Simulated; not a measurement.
# Sr2NiOsO6: one candidate structure, part 3 of 3

Where does Sr2NiOsO6 go from the start given, K2NaScF6 type (Fm-3m, No. 225)?

DFT PBE, scalar-relativistic, plane waves, PAW. Earlier steps stand in the parts before.

**4. The relaxation**

File input.yaml:

```yaml
crystal:
  lattice:
    - [0.0, 3.9557960617, 3.9557960617]
    - [3.9557960617, 0.0, 3.9557960617]
    - [3.9557960617, 3.9557960617, 0.0]
  atoms:
    - { symbol: Sr, position: [0.25, 0.25, 0.25] }
    - { symbol: Sr, position: [0.75, 0.75, 0.75] }
    - { symbol: Ni, position: [0.5, 0.5, 0.5], spin: 1.83 }
    - { symbol: Os, position: [0.0, 0.0, 0.0], spin: 0.93 }
    - { symbol: O, position: [0.7558630712, 0.2441369288, 0.2441369288], spin: 0.15 }
    - { symbol: O, position: [0.2441369288, 0.7558630712, 0.2441369288], spin: 0.15 }
    - { symbol: O, position: [0.2441369288, 0.7558630712, 0.7558630712], spin: 0.15 }
    - { symbol: O, position: [0.7558630712, 0.2441369288, 0.7558630712], spin: 0.15 }
    - { symbol: O, position: [0.2441369288, 0.2441369288, 0.7558630712], spin: 0.15 }
    - { symbol: O, position: [0.7558630712, 0.7558630712, 0.2441369288], spin: 0.15 }
basis:
  ecutwfc: 420
kpoints:
  mp_grid: { grid: [8, 8, 8] }
hamiltonian:
  xc: pbe
scf:
  occupations: { method: gaussian, width: 0.1 }
output:
  forces: true
  stress: true
  eigenvalues: true
  populations: true
  write_density: true
  write_potential: true
  elf: true
  volumetric_format: npy
magnetization:
  spin_polarized: true
relax:
  adjacent_minimum: "off"
  f_tol: 0.01
  max_steps: 80
  cell: { stress_tol: 0.05 }
```

Command:

```console
$ dft run input.yaml --threads 1 --pin off --max-ram 2560MiB --backend cpu --events-out ev --progress --plain --runs-dir out
```

The log of the run:

```text
Warning: RAYON_NUM_THREADS=1 ignored (pool sized by the plan → 1); use --threads N
Engine: dft, aarch64-unknown-linux-gnu
Pseudopotentials: kind: paw
Pseudopotential: Sr, paw, valence charge 10, recommended cutoff 420 eV (normal), Sr.paw
Pseudopotential: Ni, paw, valence charge 18, recommended cutoff 420 eV (normal), Ni.paw
Pseudopotential: Os, paw, valence charge 16, recommended cutoff 420 eV (normal), Os.paw
Pseudopotential: O, paw, valence charge 6, recommended cutoff 420 eV (normal), O.paw
Functional definition: PBE
  parameter kappa = 0.804
  parameter beta = 0.06672455060314922
  exchange = pbe_x(kappa = kappa, mu = beta*pi^2/3)
  correlation = pbe_c(beta = beta)
Crystal: 10 atoms, lattice volume = 123.803 Å³
Basis set: ecut = 420 eV, 2421 PW (Γ), exchange–correlation on 80×80×80 points (8 copies of the dense FFT grid, shifted against one another)
Bands: 57, of which v1, the nominal top of the filled ones, is band 45 counted from 1 (44 counted from 0)
Symmetry: 48 space group operations
Space group: Fm-3m (ITA 225), of the structure as read, at distance tolerance 5.0e-5 Å
Magnetic group: BNS 225.116 (UNI 1618), of the structure as read, at distance tolerance 5.0e-5 Å
k-points: 29 of 512
Non-local potential: Sr, projectors of the file, l = 0: 3, l = 1: 2, l = 2: 2
Non-local potential: Ni, projectors of the file, l = 0: 3, l = 1: 2, l = 2: 3, l = 3: 1
Non-local potential: Os, projectors of the file, l = 0: 3, l = 1: 2, l = 2: 2, l = 3: 1
Non-local potential: O, projectors of the file, l = 0: 2, l = 1: 2, l = 2: 1
PAW form: soft (Blöchl's): semilocal exchange-correlation on the pseudo side does not see the compensation charge
PAW one-centre angular grid: Sr, 110 points (default); XC on 64 Gauss nodes
PAW one-centre angular grid: Ni, 590 points (default); XC on 64 Gauss nodes
PAW one-centre angular grid: Os, 590 points (default); XC on 64 Gauss nodes
PAW one-centre angular grid: O, 110 points (default); XC on 64 Gauss nodes
Initial density: superposition of atomic densities (chi_scale 0.1, normalization cell, long waves kept (reshape's long-wave potential 0.01 eV rms))
Starting moments: Σ|m| = 3.66 μB on 8 of 10 sites
Initial wavefunctions: pseudopotential atomic-orbital guess
Functional: x = pbe(κ = 0.804, μ = 0.2195149727645171), c = pbe(β = 0.06672455060314922)
SCF iter   1: F=—  HF=-27712.992119 eV  |F-HF|=—  |Δ(HF+E_count)|=         —  Δρ=1.03e-1 (↑5.73e-2 ↓1.03e-1)  dr2=3.24e1  dr2_m=1.02e0  M=2.568 μB ∫|m|=2.575 μB  β_m=0.30  ethr=3.10e-3  ⟨swp⟩=8.4  Hψ=15137  notcnv=0  defer=6
Mixer restart at iter 1: flushing history
preconditioner: auto → Kerker (q_TF=auto, 2.587 Å⁻¹)  [metal: Δε(μ)=0.021 eV  Ē_g=12.320 eV  σ=0.100 eV  W_gap=0.12  n_scr=26 (ndim 8)  ℏωp=27.9 eV  f_vac=0.000  D(μ)=5.42/eV (n_scr^D=58)]
spin=Collinear: Kerker preconditioning applied to the charge; magnetization (m = ρ↑ − ρ↓) channel mixes plain (no charge-response kernel on spin).
SCF iter   2: F=—  HF=-27714.326088 eV  |F-HF|=—  |Δ(HF+E_count)|=    1.33e0  Δρ=3.20e-2 (↑2.42e-2 ↓3.20e-2)  dr2=6.50e0  dr2_m=1.29e-1  M=3.150 μB ∫|m|=3.158 μB  β_m=0.35  ethr=3.10e-3  ⟨swp⟩=3.1  Hψ=7489  notcnv=0  defer=232
SCF iter   3: F=—  HF=-27717.056826 eV  |F-HF|=—  |Δ(HF+E_count)|=    2.73e0  Δρ=2.16e-2 (↑1.60e-2 ↓2.16e-2)  dr2=2.94e0  dr2_m=6.25e-2  M=3.245 μB ∫|m|=3.255 μB  β_m=0.49  ethr=3.10e-3  ⟨swp⟩=3.2  Hψ=4548  notcnv=0  defer=219
SCF iter   4: F=—  HF=-27719.901951 eV  |F-HF|=—  |Δ(HF+E_count)|=    2.85e0  Δρ=2.31e-2 (↑9.09e-3 ↓2.31e-2)  dr2=6.10e-1  dr2_m=1.48e-1  M=3.791 μB ∫|m|=3.810 μB  β_m=0.63  ethr=3.10e-3  ⟨swp⟩=3.4  Hψ=6667  notcnv=0  defer=219
SCF iter   5: F=—  HF=-27720.149326 eV  |F-HF|=—  |Δ(HF+E_count)|=   2.47e-1  Δρ=1.89e-2 (↑5.15e-3 ↓1.89e-2)  dr2=4.70e-1  dr2_m=9.51e-2  M=3.997 μB ∫|m|=4.026 μB  β_m=0.82  ethr=6.78e-4  ⟨swp⟩=3.3  Hψ=5756  notcnv=0  defer=219
SCF iter   6: F=—  HF=-27720.226567 eV  |F-HF|=—  |Δ(HF+E_count)|=   7.72e-2  Δρ=4.03e-3 (↑1.54e-3 ↓4.03e-3)  dr2=3.60e-2  dr2_m=5.10e-3  M=4.000 μB ∫|m|=4.035 μB  β_m=0.91  ethr=5.22e-4  ⟨swp⟩=2.2  Hψ=4561  notcnv=0  defer=219
SCF iter   7: F=—  HF=-27720.224673 eV  |F-HF|=—  |Δ(HF+E_count)|=         —  Δρ=1.92e-3 (↑8.26e-4 ↓1.92e-3)  dr2=4.01e-3  dr2_m=1.29e-3  M=4.000 μB ∫|m|=4.040 μB  β_m=0.91  ethr=3.99e-5  ⟨swp⟩=2.0  Hψ=5326  notcnv=0  defer=227
Mixer restart at iter 7: flushing history
SCF iter   8: F=—  HF=-27720.227261 eV  |F-HF|=—  |Δ(HF+E_count)|=   2.59e-3  Δρ=6.73e-4 (↑6.73e-4 ↓3.85e-4)  dr2=6.66e-4  dr2_m=6.73e-5  M=4.000 μB ∫|m|=4.040 μB  β_m=0.91  ethr=4.46e-6  ⟨swp⟩=2.0  Hψ=6050  notcnv=0  defer=219
[... 15 lines left out ...]
SCF 1 converged in 21 iterations: F = -27720.226685 eV  dr2 = 1.32e-8
relax step   1: F+E_penalty+E_count = -27720.22668511 eV  Δ(F+E_penalty+E_count) = +0.000e0 eV  max|allowed force component| = 1.702e-3 eV/Å  Δτ_max = 0.0000 Å  P = +0.012 GPa  Ω = 123.803 Å³  (21 SCF iters, dr2 threshold 1.00e-7 eV, accepted)
Initial density: handed on by an earlier stage of this run
Starting moments: Σ|m| = 3.66 μB on 8 of 10 sites; this step starts from the density that it was given
Initial wavefunctions: pseudopotential atomic-orbital guess (no wavefunctions were taken with the density)
[... 2 lines left out ...]
eigensolver tolerance schedule: the retry pair's looser diagonalisation over-reported the residual by 95549.41 of it (diagonalisation noise at an unbounded share of the residual, at the tolerance the schedule requests for it); recorded, not acted on — ethr = c·dr2/N_el stays at c = 1.0e-1
preconditioner: auto → Kerker (q_TF=auto, 2.186 Å⁻¹)  [metal: Δε(μ)=0.033 eV  Ē_g=13.024 eV  σ=0.100 eV  W_gap=0.18  n_scr=14 (ndim 8)  ℏωp=27.9 eV  f_vac=0.004  D(μ)=4.01/eV (n_scr^D=26)]
spin=Collinear: Kerker preconditioning applied to the charge; magnetization (m = ρ↑ − ρ↓) channel mixes plain (no charge-response kernel on spin).
[... 4 lines left out ...]
SCF iter   5: F=—  HF=-27720.049139 eV  |F-HF|=—  |Δ(HF+E_count)|=   3.16e-3  Δρ=2.70e-3 (↑2.65e-3 ↓2.70e-3)  dr2=4.88e-4  dr2_m=8.03e-3  M=0.000 μB ∫|m|=3.409 μB  β_m=0.68  ethr=1.59e-6  ⟨swp⟩=2.0  Hψ=6525  notcnv=0  defer=2
SCF iter   6: F=—  HF=-27720.053317 eV  |F-HF|=—  |Δ(HF+E_count)|=         —  Δρ=1.32e-3 (↑1.12e-3 ↓1.32e-3)  dr2=2.84e-3  dr2_m=3.44e-4  M=0.000 μB ∫|m|=3.436 μB  ethr=5.43e-7  ⟨swp⟩=2.9  Hψ=6254  notcnv=0  defer=2
Mixer restart at iter 6: flushing history
SCF iter   7: F=—  HF=-27720.226685 eV  |F-HF|=—  |Δ(HF+E_count)|=         —  Δρ=8.67e-7 (↑6.68e-7 ↓8.67e-7)  dr2=3.36e-9  dr2_m=4.46e-11  M=4.000 μB ∫|m|=4.039 μB  β_m=0.68  ethr=5.08e-12  ⟨swp⟩=3.9  Hψ=8600  notcnv=0  defer=1
SCF iter   8: F=—  HF=-27720.226685 eV  |F-HF|=—  |Δ(HF+E_count)|=  7.71e-10  Δρ=3.97e-7 (↑3.94e-7 ↓3.97e-7)  dr2=7.29e-10  dr2_m=8.04e-12  M=4.000 μB ∫|m|=4.039 μB  β_m=0.67  ethr=3.74e-12  ⟨swp⟩=2.0  Hψ=4929  notcnv=0  defer=1
SCF iter   9: F=—  HF=-27720.226685 eV  |F-HF|=—  |Δ(HF+E_count)|=  1.96e-10  Δρ=1.75e-7 (↑1.75e-7 ↓1.73e-7)  dr2=1.61e-10  dr2_m=6.74e-13  M=4.000 μB ∫|m|=4.039 μB  β_m=0.77  ethr=1.00e-12  ⟨swp⟩=2.0  Hψ=4633  notcnv=0  defer=1
SCF iter  10: F=—  HF=-27720.226685 eV  |F-HF|=—  |Δ(HF+E_count)|=  1.24e-10  Δρ=1.68e-7 (↑1.68e-7 ↓1.65e-7)  dr2=1.04e-10  dr2_m=3.55e-13  M=4.000 μB ∫|m|=4.039 μB  β_m=0.66  ethr=1.00e-12  ⟨swp⟩=2.0  Hψ=4502  notcnv=0  defer=1
SCF iter  11: F=—  HF=-27720.226685 eV  |F-HF|=—  |Δ(HF+E_count)|=  1.82e-11  Δρ=1.05e-7 (↑3.85e-8 ↓1.05e-7)  dr2=2.47e-11  dr2_m=2.15e-12  M=4.000 μB ∫|m|=4.039 μB  β_m=0.78  ethr=1.00e-12  ⟨swp⟩=2.0  Hψ=3501  notcnv=0  defer=1
SCF iter  12: F=—  HF=-27720.226685 eV  |F-HF|=—  |Δ(HF+E_count)|=  4.00e-11  Δρ=2.57e-7 (↑5.64e-8 ↓2.57e-7)  dr2=1.44e-10  dr2_m=1.29e-11  M=4.000 μB ∫|m|=4.039 μB  β_m=0.89  ethr=1.00e-12  ⟨swp⟩=1.0  Hψ=3306  notcnv=0  defer=1
SCF iter  13: F=-27720.226685 eV  HF=-27720.226685 eV  |F-HF|=1.46e-11  |Δ(HF+E_count)|=  1.46e-11  Δρ=2.48e-8 (↑1.20e-8 ↓2.48e-8)  dr2=2.34e-12  dr2_m=7.09e-14  M=4.000 μB ∫|m|=4.039 μB  ethr=1.00e-12  ⟨swp⟩=8.9  Hψ=16410  notcnv=0
SCF 2 converged in 13 iterations: F = -27720.226685 eV  dr2 = 2.34e-12
relax step   2: F+E_penalty+E_count = -27720.22668512 eV  Δ(F+E_penalty+E_count) = -9.917e-9 eV  max|allowed force component| = 1.670e-3 eV/Å  Δτ_max = 0.0000 Å  P = +0.012 GPa  Ω = 123.803 Å³  stress off target by 1.23e-2 GPa  SCF on the basis re-selected at this cell (its energy is not comparable with the rows above)  (13 SCF iters)
basis re-selected at this cell: Δ(F+E_penalty+E_count) = -9.917e-9 eV, ΔP = -0.000 GPa vs the last step (what re-selecting the basis moved, of the pressure what is left beyond the Pulay correction that the steps carried, after the strain that the cell walked since its last selection, with what the two solves' SCF thresholds leave and, on support functions, any second-order correction that the steps lacked; it is no measure of the basis error at this ecutwfc). This SCF's stress stands 1.23e-2 GPa from its target on what of the cell is left free (relax.cell.stress_tol is 5.00e-2 GPa) and its largest allowed force component is 1.67e-3 eV/Å (relax.f_tol is 1.00e-2 eV/Å): within both
SCF converged after 13 iterations
Magnetization: 3.9996 μB (46.9998 up, 43.0002 down)
Absolute magnetization: 4.0395 μB (∫|ρ↑−ρ↓|, with the PAW one-centre terms)
Spin contamination: 0.0108 ħ² per cell (⟨S²⟩ above its minimum at these occupations)
Per-site moments (μB) at R_I (Å): [(0.008648603792076654, 1.1539913597197828), (0.008648603792076638, 1.1539913597197824), (1.6618240052684217, 0.8350172567446268), (0.8504082548770449, 0.7967486187066231), (0.13473330744972475, 0.7967486187066232), (0.13473330744972484, 0.7967486187066232), (0.1347333074497248, 0.7967486187066233), (0.13473330744972478, 0.7967486187066233), (0.13473330744972462, 0.7967486187066231), (0.13473330744972487, 0.7967486187066233)]
Free energy (F): -27720.226685 eV
Harris-Foulkes:  -27720.226685 eV  (|F-HF|=1.46e-11)
Internal energy: -27720.206642 eV  (E = F + TS)
E sigma→0 (E₀):  -27720.216664 eV
Entropy (-TS):   -0.020043 eV (-2.004 meV/atom)
Fermi energy:    11.592024 eV
--- Per-component energies (eV) ---
  E_band       = -740.074324
  E_kinetic    = 2372.575031
  E_local      = -9339.210978  (includes V_loc(G=0)·N_el)
  E_nonlocal   = 1330.933375
  E_hartree    = 3600.586722
  E_xc         = -1138.135433
  E_vxc        = -1278.868344  (∫ρ·V_xc dr)
  E_paw        = -16977.931230  (= ΣΔE_a)
  E_vpaw       = -1026.691887  (= ΣTr[D̂ρ^β])
  E_aug_tail   = 0.015092  (compensation charges beyond the density's cutoff)
  E_ewald      = -7569.039221
  E_smearing   = -0.020043  (= −TS)
  E_closure    = -0.000000  (closes the sum)
  Σ components = -27720.226685   (vs F -27720.226685, Δ=0.00e0)
--- Forces (eV/Å), atoms counted from 1 ---
  atom   1  Sr     0.00000000     0.00000000     0.00000000
  atom   2  Sr    -0.00000000     0.00000000     0.00000000
  atom   3  Ni     0.00000000    -0.00000000    -0.00000000
  atom   4  Os    -0.00000000     0.00000000     0.00000000
  atom   5  O      0.00166953    -0.00000000    -0.00000000
  atom   6  O      0.00000000     0.00166953     0.00000000
  atom   7  O     -0.00166953     0.00000000     0.00000000
  atom   8  O     -0.00000000    -0.00166953     0.00000000
  atom   9  O     -0.00000000    -0.00000000     0.00166953
  atom  10  O     -0.00000000     0.00000000    -0.00166953
  max |Σ_I F_I| component: 7.16e-18 eV/Å
--- Stress (GPa, compression-positive) ---
        0.012250      -0.000000       0.000000
        0.000000       0.012250      -0.000000
        0.000000      -0.000000       0.012250
  P = ⅓ Tr σ = 0.0123 GPa (0.123 kbar)
--- Band table (eV; the first three rows and the last of 58) ---
  k-point 0 ↑: bands = ["-93.4961", "-77.0902", "-53.8605", "-53.8605", "-53.8605", "-36.5636", "-36.5636", "-36.5636", "-22.6398", "-22.5885", "-7.8990", "-6.8255", "-6.8255", "-6.4406", "-6.4406", "-6.4406", "-4.8513", "-4.8513", "-4.8513", "-4.6188", "-4.6188", "-4.6188", "3.7209", "4.3196", "4.3196", "5.1768", "5.1768", "5.1768", "6.6050", "6.6050", "6.6050", "8.6233", "8.6233", "8.6233", "8.7918", "8.7918", "8.7918", "9.1394", "9.1394", "9.3148", "9.3148", "9.3148", "9.9060", "9.9060", "9.9060", "11.4823", "11.4823", "11.4823", "15.5804", "15.5804", "15.6771", "16.9214", "16.9214", "16.9214", "16.9758", "16.9758", "18.3430"]
[... 3 lines left out ...]
--- Relaxed structure (1 steps of the walk, 1 accepted, 1 SCFs on fresh bases) ---
  F+E_penalty+E_count = -27720.22668512 eV   max|allowed force component| = 1.670e-3 eV/Å   (the final SCF, on the basis selected at the relaxed cell)
  cell:  # Å, volume = 123.8031 Å³
    - [0.0, 3.9557960617, 3.9557960617]
    - [3.9557960617, 0.0, 3.9557960617]
    - [3.9557960617, 3.9557960617, 0.0]
  atoms:
    - { symbol: Sr, position: [0.25, 0.25, 0.25] }
    - { symbol: Sr, position: [0.75, 0.75, 0.75] }
    - { symbol: Ni, position: [0.5, 0.5, 0.5] }
    - { symbol: Os, position: [0.0, 0.0, 0.0] }
    - { symbol: O, position: [0.7558630712, 0.24413692880000004, 0.24413692880000004] }
    - { symbol: O, position: [0.24413692880000004, 0.7558630712, 0.24413692880000004] }
    - { symbol: O, position: [0.24413692880000004, 0.7558630712, 0.7558630711999998] }
    - { symbol: O, position: [0.7558630712, 0.24413692880000004, 0.7558630711999998] }
    - { symbol: O, position: [0.2441369288, 0.2441369288, 0.7558630712] }
    - { symbol: O, position: [0.7558630712, 0.7558630712, 0.24413692880000004] }
--- Löwdin populations: 10 sites ---
  site symbol       q [e]    m [muB]
     0     Sr      8.3058     0.0184
     1     Sr      8.3058     0.0184
     2     Ni     16.7798     1.6040
     3     Os     14.2581     1.2167
     4      O      6.9327     0.1819
     5      O      6.9327     0.1819
     6      O      6.9327     0.1819
     7      O      6.9327     0.1819
     8      O      6.9327     0.1819
     9      O      6.9327     0.1819
  spilling = 0.008383 (of n_electrons = 90.000000)
```

Wall time 1.9 min (1 thread of Arm Neoverse V1, shared host); peak memory 0.76 GiB.

The steps of the relaxation:

```csv
step,E - E(step 1) (eV/cell),largest force component (eV/Å),pressure (GPa),volume (Å³)
1,0.0000,0.0017,0.01,123.80
2,0.0000,0.0017,0.01,123.80
```

Step 1 is the start. Step 2 repeats the geometry before it on a plane-wave basis chosen anew for that cell, so its energy need not be comparable with the rows above.

Lengths and angles in the start's conventional setting:

|  | before | after | change |
| --- | --- | --- | --- |
| a (Å) | 7.912 | 7.912 | 0.0 % |
| b (Å) | 7.912 | 7.912 | 0.0 % |
| c (Å) | 7.912 | 7.912 | 0.0 % |
| volume (Å³/atom) | 12.38 | 12.38 | 0.0 % |
| shortest distance (Å) | 1.932 | 1.932 | 0.0 % |
| space group (0.01 Å) | Fm-3m | Fm-3m | same |

The run keeps the 48 symmetry operations of the start, so it could not have lowered the symmetry.

Site by site:

```csv
atom,moment in the atom's sphere (μB),Löwdin electrons
Sr1,0.01,8.31
Sr2,0.01,8.31
Ni3,1.66,16.78
Os4,0.85,14.26
O5,0.13,6.93
O6,0.13,6.93
O7,0.13,6.93
O8,0.13,6.93
O9,0.13,6.93
O10,0.13,6.93
```

The Löwdin counts miss 0.75 of the 90 electrons, which the atomic orbitals do not span, so they are no charges.

Axes a, b and c in the maps are those of this run's conventional cell (a, b, c = 7.912, 7.912, 7.912 Å).

Density in a lattice plane of the grid's cell (edges 7.91 and 7.91 Å, at 0.000 of the third edge), which holds Ni and Os and O.

Values in e/Å³, 12 rows by 12 columns:
```
 3.41  1.04  0.61  1.56  0.40  0.51  2.61  0.51  0.40  1.56  0.61  1.04
 2.18  0.61  0.11  0.10  0.09  0.40  1.31  0.40  0.09  0.10  0.11  0.61
 7.61  1.56  0.10  0.03  0.10  1.56  7.61  1.56  0.10  0.03  0.10  1.56
 1.31  0.40  0.09  0.10  0.11  0.61  2.18  0.61  0.11  0.10  0.09  0.40
 2.61  0.51  0.40  1.56  0.61  1.04  3.41  1.04  0.61  1.56  0.40  0.51
60.66  2.61  1.31  7.61  2.18  3.41  7.71  3.41  2.18  7.61  1.31  2.61
 2.61  0.51  0.40  1.56  0.61  1.04  3.41  1.04  0.61  1.56  0.40  0.51
 1.31  0.40  0.09  0.10  0.11  0.61  2.18  0.61  0.11  0.10  0.09  0.40
 7.61  1.56  0.10  0.03  0.10  1.56  7.61  1.56  0.10  0.03  0.10  1.56
 2.18  0.61  0.11  0.10  0.09  0.40  1.31  0.40  0.09  0.10  0.11  0.61
 3.41  1.04  0.61  1.56  0.40  0.51  2.61  0.51  0.40  1.56  0.61  1.04
 7.71  3.41  2.18  7.61  1.31  2.61 60.66  2.61  1.31  7.61  2.18  3.41
```
Columns run along the first of these edges and rows up along the second, over one cell in 12 and 12 even steps from the bottom left corner. Atoms in the plane (fractional): Ni at (0.00, 0.50), Ni at (0.50, 0.00), Os at (0.00, 0.00), Os at (0.50, 0.50), O at (0.24, 0.00), O at (0.74, 0.50), O at (0.26, 0.50), O at (0.76, 0.00), O at (0.00, 0.24), O at (0.50, 0.74), O at (0.00, 0.76), O at (0.50, 0.26).

ELF in the same plane.

Ten even steps from '0' (0.01) to '9' (0.82):
```
785289997124542179998258
332148984011111048984123
764102420035653002420146
799500000599999500000599
279720002797279720002797
999500000599799500000599
653002420146764102420035
111048984123332148984011
542179998258785289997124
852188268266266286288125
542179998258785289997124
111048984123332148984011
653002420146764102420035
999500000599799500000599
279720002797279720002797
799500000599999500000599
764102420035653002420146
332148984011111048984123
785289997124542179998258
266286288125852188268266
```
Columns run along the first of these edges and rows up along the second, over one cell in 24 and 20 even steps from the bottom left corner. Atoms in the plane (fractional): Ni at (0.00, 0.50), Ni at (0.50, 0.00), Os at (0.00, 0.00), Os at (0.50, 0.50), O at (0.24, 0.00), O at (0.74, 0.50), O at (0.26, 0.50), O at (0.76, 0.00), O at (0.00, 0.24), O at (0.50, 0.74), O at (0.00, 0.76), O at (0.50, 0.26).

Both are smooth fields of the valence electrons: close to the nuclei they are not physical.

Spin density (up less down) in a lattice plane of the grid's cell (edges 7.91 and 7.91 Å, at 0.000 of the third edge), which holds Ni and Os and O.

Ten even steps from '0' (0.00 e/Å³) to '9' (7.11 e/Å³):
```
000000000001310000000000
000000000000000000000000
000000000000000000000000
000000000000000000000000
000000000000000000000000
000000000000000000000000
000000000000000000000000
000000000000000000000000
310000000000000000000001
941000000000000000000014
310000000000000000000001
000000000000000000000000
000000000000000000000000
000000000000000000000000
000000000000000000000000
000000000000000000000000
000000000000000000000000
000000000000000000000000
000000000001310000000000
000000000014941000000000
```
Columns run along the first of these edges and rows up along the second, over one cell in 24 and 20 even steps from the bottom left corner. Atoms in the plane (fractional): Ni at (0.00, 0.50), Ni at (0.50, 0.00), Os at (0.00, 0.00), Os at (0.50, 0.50), O at (0.24, 0.00), O at (0.74, 0.50), O at (0.26, 0.50), O at (0.76, 0.00), O at (0.00, 0.24), O at (0.50, 0.74), O at (0.00, 0.76), O at (0.50, 0.26).

Outside the cores ELF peaks at 0.84 beside O, off the lines to its neighbours, 0.6 Å from O.

**5. Results**

The summary covers parts 1 to 3. Changes of volume or cell count from the first structure of part 1.

Formation energies count from the elements, computed with the same settings in runs not shown here.

```
                          quantity                                                                      value
               cell (conventional)  a = 7.912 Å, b = 7.912 Å, c = 7.912 Å, α = 90.00°, β = 90.00°, γ = 90.00°
                       space group                                                            Fm-3m (No. 225)
                            volume                                                              12.38 Å³/atom
                   gap on the mesh                                                               none (metal)
formation energy from the elements                                                             -1.770 eV/atom
                    largest moment                                                                    1.66 μB
```

In words: The space group stayed Fm-3m, and from the first guess the volume went from 12.10 to 12.38 Å³/atom. With -1.77 eV/atom it lies under the elements, which doesn't yet make it stable against other compounds of them. Spin-orbit coupling is left out for Os. Without a U such compounds often come out metallic though many are antiferromagnetic insulators.
